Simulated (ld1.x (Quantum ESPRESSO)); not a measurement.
# An RRKJ potential for fluorine, from input to tests

Aim: build the potential from the settings below, then test how well it stands in for the atom: other configurations, scattering, ghost states and the plane-wave cutoff that it needs.

Method: ld1.x (Quantum ESPRESSO) 7.5, PBEsol, scalar-relativistic.

## (1) Settings

The settings as typed:

| Item | Value |
| --- | --- |
| element | fluorine (F, Z = 9) |
| type | norm-conserving RRKJ (Kleinman–Bylander form) |
| frozen core | [He] |
| valence charge | 7 |
| reference configuration | 2s2 2p5 |
| partial waves | 2s (bound): rc 0.85 bohr; 2p (bound): rc 1.00 bohr; 3d channel at 0.35 Ry: rc 0.80 bohr |
| local potential | the d channel |
| core correction | not asked for |

The outer shells as boxes (Hund's rule for the drawing; the calculation is spin-unpolarised):

```
[He] core
2s [↑↓]
2p [↑↓][↑↓][↑ ]
```

## (2) The generation run

F.in

```
 &input
   title='F', zed=9., rel=1, dft='PBESOL', iswitch=3,
   config='[He] 2s2 2p5 3d-2',
   nld=3, rlderiv=1.10, eminld=-4.0, emaxld=5.0, deld=0.02
 /
 &inputp
   pseudotype=2, tm=.false., lloc=2,
   nlcc=.false.,
   file_pseudopw='F.UPF', file_wfcaegen='ae.wfc', file_wfcncgen='nc.wfc', file_beta='beta', file_chi='chi'
 /
3
2S  1  0   2.00   0.00  0.85  0.85  0.0
2P  2  1   5.00   0.00  1.00  1.00  0.0
3D  3  2  -2.00   0.35  0.80  0.80  0.0
 &test
   configts(1)='2s2 2p5'
 /
```

Launch:

```sh
ld1.x < F.in > F.out
```

Output in F.out (without the banner and most projector matrices):

```text
     Program LD1 v.7.5
     --------------------------- All-electron run ----------------------------

     F
     scalar relativistic calculation

     atomic number is  9.00
     dft =PBESOL   lsd =0 sic =0 latt =0  beta=0.20 tr2=1.0E-14
     Exchange-correlation= PBESOL
                           (   1   4  10   8   0   0   0)
     mesh =1105 r(mesh) =  99.76081 a.u. xmin = -7.00 dx = 0.01250
     1 Ry =  13.60569312 eV, c = 137.03599908

     n l     nl                  e(Ry)          e(Ha)          e(eV)
     1 0     1S 1( 2.00)       -48.5945       -24.2973      -661.1624
     2 0     2S 1( 2.00)        -2.1844        -1.0922       -29.7204
     2 1     2P 1( 5.00)        -0.8123        -0.4061       -11.0517

     final scf error:  4.9E-15 reached in  22 iterations

     Etot =    -198.896219 Ry,     -99.448109 Ha,   -2706.120913 eV

     Ekin =     198.653027 Ry,      99.326514 Ha,    2702.812129 eV
     Encl =    -476.966171 Ry,    -238.483086 Ha,   -6489.455357 eV
     Eh   =      99.223089 Ry,      49.611545 Ha,    1349.998902 eV
     Exc  =     -19.806164 Ry,      -9.903082 Ha,    -269.476588 eV

     normalization and overlap integrals

     s(1S/1S) =  1.000000  <r> =   0.1767  <r2> =    0.0421  r(max) =   0.1139
     s(2S/2S) =  1.000000  <r> =   1.0060  <r2> =    1.2343  r(max) =   0.7617
     s(2P/2P) =  1.000000  <r> =   1.1047  <r2> =    1.6352  r(max) =   0.7066

     ------------------------ End of All-electron run ------------------------

     --------------------- Generating NC pseudopotential ---------------------

      Generating local pot.: lloc=2, matching radius rcloc =   0.8000

      Wfc   2S  rcut= 0.842  Estimated cut-off energy=      175.41 Ry
      This function has    0 nodes for 0 < r <    0.842

      Wfc   2P  rcut= 1.003  Estimated cut-off energy=      174.67 Ry
      This function has    0 nodes for 0 < r <    1.003

     ------------------- End of pseudopotential generation -------------------

     [... the all-electron block is printed once more ...]


     Computing logarithmic derivative in   1.10136
     Computing logarithmic derivative in   1.10136
     Computing the partial wave expansion
     R is outside the sphere for l=    0 j= 0.00
     R is outside the sphere for l=    1 j= 0.00
       no projector for channel:   2

     ---------------------- Testing the pseudopotential ----------------------

     F
     scalar relativistic calculation

     atomic number is  9.00   valence charge is  7.00
     dft =PBESOL   lsd =0 sic =0 latt =0  beta=0.20 tr2=1.0E-14
     mesh =1105 r(mesh) =  99.76081 xmin = -7.00 dx = 0.01250

     n l     nl             e AE (Ry)        e PS (Ry)    De AE-PS (Ry)
     1 0     2S   1( 2.00)       -2.18441       -2.18445        0.00004
     2 1     2P   1( 5.00)       -0.81228       -0.81229        0.00001

     eps = 7.2E-15  iter = 11

     Etot =    -198.896219 Ry,     -99.448109 Ha,   -2706.120913 eV
     Etotps =   -47.933812 Ry,     -23.966906 Ha,    -652.172736 eV

     Ekin =      35.333017 Ry,      17.666508 Ha,     480.730185 eV
     Encl =    -117.820753 Ry,     -58.910376 Ha,   -1603.033007 eV
     Ehrt =      42.189547 Ry,      21.094774 Ha,     574.018034 eV
     Ecxc =      -8.814399 Ry,      -4.407200 Ha,    -119.926013 eV
     Epseu=       1.178776 Ry,       0.589388 Ha,      16.038066 eV

     ---------------------- End of pseudopotential test ----------------------
```

Wall time 0.99 s (1 thread of Neoverse-V1, shared host). (Generation and the later configuration tests together.)

All-electron and pseudo partial waves u(r) = r·R(r), from the program's wave files:

```tsv
r (bohr)	2s AE	2s PS
0.050	-0.3816	0.0344
0.100	-0.4485	0.0762
0.150	-0.3511	0.1312
0.200	-0.1764	0.2030
0.250	0.0251	0.2918
0.300	0.2251	0.3946
0.350	0.4084	0.5061
0.400	0.5679	0.6190
0.450	0.7011	0.7260
0.500	0.8078	0.8204
0.550	0.8899	0.8977
0.600	0.9496	0.9556
0.650	0.9898	0.9944
0.700	1.0134	1.0162
0.750	1.0231	1.0241
0.800	1.0212	1.0213
0.850	1.0100	1.0100
0.900	0.9913	0.9913
0.950	0.9669	0.9669
1.000	0.9381	0.9381
1.050	0.9060	0.9060
1.100	0.8716	0.8716
1.150	0.8357	0.8357
1.200	0.7990	0.7990
1.250	0.7620	0.7620
1.300	0.7250	0.7250
```

## (3) Configuration tests

F.test.in

```
 &input
   title='F', zed=9., rel=1, dft='PBESOL', iswitch=2,
   config='[He] 2s2 2p5 3d-2'
 /
 &test
   file_pseudo='F.UPF', nconf=8,
   configts(1)='2s2 2p5',
   configts(2)='2s2 2p4',
   configts(3)='2s2 2p3',
   configts(4)='2s2 2p2',
   configts(5)='2s2 2p5.3',
   configts(6)='2s1 2p6',
   configts(7)='2s2 2p1',
   configts(8)='2s1 2p5'
 /
```

Launch:

```sh
ld1.x < F.test.in > F.test.out
```

F.test.out, the pseudopotential blocks:

```text
     ---------------------- Testing the pseudopotential ----------------------

     F
     scalar relativistic calculation

     atomic number is  9.00   valence charge is  7.00
     dft =PBESOL   lsd =0 sic =0 latt =0  beta=0.20 tr2=1.0E-14
     mesh =1105 r(mesh) =  99.76081 xmin = -7.00 dx = 0.01250

     n l     nl             e AE (Ry)        e PS (Ry)    De AE-PS (Ry)
     1 0     2S   1( 2.00)       -2.18441       -2.18445        0.00004
     2 1     2P   1( 5.00)       -0.81228       -0.81229        0.00001

     eps = 5.9E-15  iter = 28

     Etot =    -198.896219 Ry,     -99.448109 Ha,   -2706.120914 eV
     Etotps =   -47.933812 Ry,     -23.966906 Ha,    -652.172735 eV

     Ekin =      35.333017 Ry,      17.666508 Ha,     480.730185 eV
     Encl =    -117.820753 Ry,     -58.910376 Ha,   -1603.033007 eV
     Ehrt =      42.189547 Ry,      21.094774 Ha,     574.018034 eV
     Ecxc =      -8.814399 Ry,      -4.407200 Ha,    -119.926013 eV
     Epseu=       1.178776 Ry,       0.589388 Ha,      16.038066 eV

     ---------------------- End of pseudopotential test ----------------------

     ---------------------- Testing the pseudopotential ----------------------

     F
     [...]
     n l     nl             e AE (Ry)        e PS (Ry)    De AE-PS (Ry)
     1 0     2S   1( 2.00)       -3.46782       -3.46855        0.00073
     2 1     2P   1( 4.00)       -2.07413       -2.07329       -0.00084

     eps = 8.8E-15  iter = 32

     Etot =    -197.476466 Ry,     -98.738233 Ha,   -2686.804198 eV
     Etotps =   -46.514212 Ry,     -23.257106 Ha,    -632.858099 eV
     dEtot_ae =       1.419752 Ry
     dEtot_ps =       1.419600 Ry,   Delta E=       0.000153 Ry

     [...]
     ---------------------- End of pseudopotential test ----------------------

     ---------------------- Testing the pseudopotential ----------------------

     F
     [...]
     n l     nl             e AE (Ry)        e PS (Ry)    De AE-PS (Ry)
     1 0     2S   1( 2.00)       -4.97983       -4.97961       -0.00022
     2 1     2P   1( 3.00)       -3.59242       -3.58647       -0.00595  !

     eps = 6.7E-15  iter = 32

     Etot =    -194.663071 Ry,     -97.331535 Ha,   -2648.526005 eV
     Etotps =   -43.703533 Ry,     -21.851766 Ha,    -594.616853 eV
     dEtot_ae =       4.233148 Ry
     dEtot_ps =       4.230279 Ry,   Delta E=       0.002868 Ry

     [...]
     ---------------------- End of pseudopotential test ----------------------

     ---------------------- Testing the pseudopotential ----------------------

     F
     [...]
     n l     nl             e AE (Ry)        e PS (Ry)    De AE-PS (Ry)
     1 0     2S   1( 2.00)       -6.68351       -6.67710       -0.00641  !
     2 1     2P   1( 2.00)       -5.33500       -5.31366       -0.02134  !

     eps = 6.6E-15  iter = 23

     Etot =    -190.217225 Ry,     -95.108612 Ha,   -2588.037187 eV
     Etotps =   -39.269978 Ry,     -19.634989 Ha,    -534.295266 eV
     dEtot_ae =       8.678994 Ry
     dEtot_ps =       8.663834 Ry,   Delta E=       0.015160 Ry

     [...]
     ---------------------- End of pseudopotential test ----------------------

     ---------------------- Testing the pseudopotential ----------------------

     F
     [...]
     n l     nl             e AE (Ry)        e PS (Ry)    De AE-PS (Ry)
     1 0     2S   1( 2.00)       -1.85443       -1.85427       -0.00016
     2 1     2P   1( 5.30)       -0.49277       -0.49277       -0.00000

     eps = 9.6E-15  iter = 32

     Etot =    -199.091187 Ry,     -99.545594 Ha,   -2708.773594 eV
     Etotps =   -48.128799 Ry,     -24.064400 Ha,    -654.825672 eV
     dEtot_ae =      -0.194968 Ry
     dEtot_ps =      -0.194987 Ry,   Delta E=       0.000019 Ry

     [...]
     ---------------------- End of pseudopotential test ----------------------

     ---------------------- Testing the pseudopotential ----------------------

     F
     [...]
     n l     nl             e AE (Ry)        e PS (Ry)    De AE-PS (Ry)
     1 0     2S   1( 1.00)       -2.22012       -2.21920       -0.00092
     2 1     2P   1( 6.00)       -0.84401       -0.84464        0.00062

     eps = 8.9E-15  iter = 37

     Etot =    -197.522087 Ry,     -98.761043 Ha,   -2687.424895 eV
     Etotps =   -46.560438 Ry,     -23.280219 Ha,    -633.487033 eV
     dEtot_ae =       1.374132 Ry
     dEtot_ps =       1.373374 Ry,   Delta E=       0.000758 Ry

     [...]
     ---------------------- End of pseudopotential test ----------------------

     ---------------------- Testing the pseudopotential ----------------------

     F
     [...]
     n l     nl             e AE (Ry)        e PS (Ry)    De AE-PS (Ry)
     1 0     2S   1( 2.00)       -8.55411       -8.53031       -0.02380  !
     2 1     2P   1( 1.00)       -7.27887       -7.22207       -0.05680  !

     eps = 7.7E-15  iter = 20

     Etot =    -183.926283 Ry,     -91.963141 Ha,   -2502.444558 eV
     Etotps =   -33.015678 Ry,     -16.507839 Ha,    -449.201182 eV
     dEtot_ae =      14.969936 Ry
     dEtot_ps =      14.918134 Ry,   Delta E=       0.051802 Ry

     [...]
     ---------------------- End of pseudopotential test ----------------------

     ---------------------- Testing the pseudopotential ----------------------

     F
     [...]
     n l     nl             e AE (Ry)        e PS (Ry)    De AE-PS (Ry)
     1 0     2S   1( 1.00)       -3.48092       -3.48177        0.00085
     2 1     2P   1( 5.00)       -2.08348       -2.08483        0.00135

     eps = 4.2E-15  iter = 35

     Etot =    -196.080875 Ry,     -98.040438 Ha,   -2667.816217 eV
     Etotps =   -45.118102 Ry,     -22.559051 Ha,    -613.863048 eV
     dEtot_ae =       2.815343 Ry
     dEtot_ps =       2.815710 Ry,   Delta E=      -0.000367 Ry

     [...]
     ---------------------- End of pseudopotential test ----------------------
```

The tests as a table, with energies relative to 2s2 2p5.

| valence configuration | charge | ΔE all-electron (eV) | error AE − PS (meV) |
| --- | --- | --- | --- |
| 2s2 2p4 | +1 | 19.317 | +2.1 |
| 2s2 2p3 | +2 | 57.595 | +39 |
| 2s2 2p2 | +3 | 118.084 | +206 |
| 2s2 2p5.3 | -0.3 | -2.653 | +0.3 |
| 2s1 2p6 | 0 | 18.696 | +10 |
| 2s2 2p1 | +4 | 203.676 | +705 |
| 2s1 2p5 | +1 | 38.305 | -5.0 |

## (4) Does it scatter like the atom?

Taken from the files of the generation run. The phase is arctan(r·u′/u) with u = r·R, unwrapped, with energies in Ry. A pole is an energy at which the radial function vanishes at the test radius. The pseudo phase is shifted by a multiple of π to meet the all-electron one at the reference energy. Levels narrower than the energy grid can be missing from the poles. The last column is the largest difference on the grid between −1 and +1 Ry.

| channel | radius (bohr) | reference (Ry) | poles AE | poles PS | window around the reference with phases within 0.05 rad (Ry) | largest difference near zero (rad) |
| --- | --- | --- | --- | --- | --- | --- |
| s | 1.10 | -2.18 | 2.92 | 2.87 | the whole range | 0.001 |
| p | 1.10 | -0.81 | 3.05 | 3.10 | the whole range | 0.002 |
| d | 1.10 | 0.35 | none | none | the whole range | 0.000 |

Phases (rad) along the scan:

```tsv
E (Ry)	p AE	p PS	d AE	d PS
-4.00	0.949	0.950	1.245	1.245
-3.52	0.870	0.871	1.236	1.236
-3.04	0.762	0.764	1.225	1.225
-2.56	0.608	0.610	1.214	1.214
-2.08	0.383	0.384	1.202	1.202
-1.60	0.063	0.064	1.189	1.189
-1.12	-0.325	-0.325	1.174	1.174
-0.64	-0.688	-0.688	1.158	1.158
-0.16	-0.961	-0.960	1.140	1.140
0.32	-1.148	-1.147	1.119	1.119
0.80	-1.278	-1.277	1.097	1.097
1.28	-1.372	-1.370	1.071	1.071
1.76	-1.443	-1.440	1.041	1.041
2.24	-1.499	-1.496	1.007	1.007
2.72	-1.544	-1.540	0.967	0.967
3.20	-1.582	-1.578	0.920	0.920
3.68	-1.615	-1.610	0.864	0.865
4.16	-1.645	-1.639	0.797	0.797
4.64	-1.672	-1.666	0.715	0.716
```

## (5) Cutoff and ghost test in a Bessel basis

This step uses the generator's waves and projectors in a separate script. Basis: spherical Bessel functions vanishing at 20 bohr, q² up to the cutoff; potential fixed at the reference.

All-electron valence levels (Ry): 2s -2.1844, 2p -0.8123. The lowest levels of each channel (Ry) by cutoff; the last column sums, over occupied levels, occupation times the distance from the level at 400 Ry. A positive value at high cutoff is not a bound level.

```tsv
cutoff (Ry)	s #1	p #1	d #1	f #1	Σ f·Δε (mRy)
8	-1.8120	-0.0035	0.0807	0.1213	4788.9
21	-1.8760	-0.2069	0.0807	0.1213	3644.1
40	-1.9918	-0.5126	0.0807	0.1213	1884.1
70	-2.1293	-0.7583	0.0807	0.1213	380.2
110	-2.1780	-0.8110	0.0807	0.1213	19.5
120	-2.1812	-0.8119	0.0807	0.1213	8.4
160	-2.1843	-0.8123	0.0807	0.1213	0.5
200	-2.1843	-0.8123	0.0807	0.1213	0.3
400	-2.1844	-0.8123	0.0807	0.1213	0.0
```

The sum stays within 10 mRy from 120 Ry and within 1 mRy from 160 Ry. The sum leaves out empty levels, which can need more. Ghost test: no level below the all-electron spectrum of its channel (s, p, d, f tested).

## (6) Outcome

| quantity | value |
| --- | --- |
| cutoffs for 10 and 1 mRy, occupied levels | 120 Ry and 160 Ry |
| bound ghosts | none found |
| largest test error (AE − PS) | +705 meV, for 2s2 2p1 |
| largest phase difference near zero energy, channels read | 0.002 rad |

What this shows: By total energies transferability is poor: the largest error is 705 meV on 203.7 eV, for 2s2 2p1. That test lies far up in energy; among those under 40 eV, nearer to bonding, the largest error is 10 meV. It counts as hard, with 120 Ry needed at the looser tolerance. The Bessel-basis test finds no level below the valence levels. Near zero energy the phases of the channels with partial waves agree within 0.002 rad. All of this concerns the isolated atom, not yet a solid.
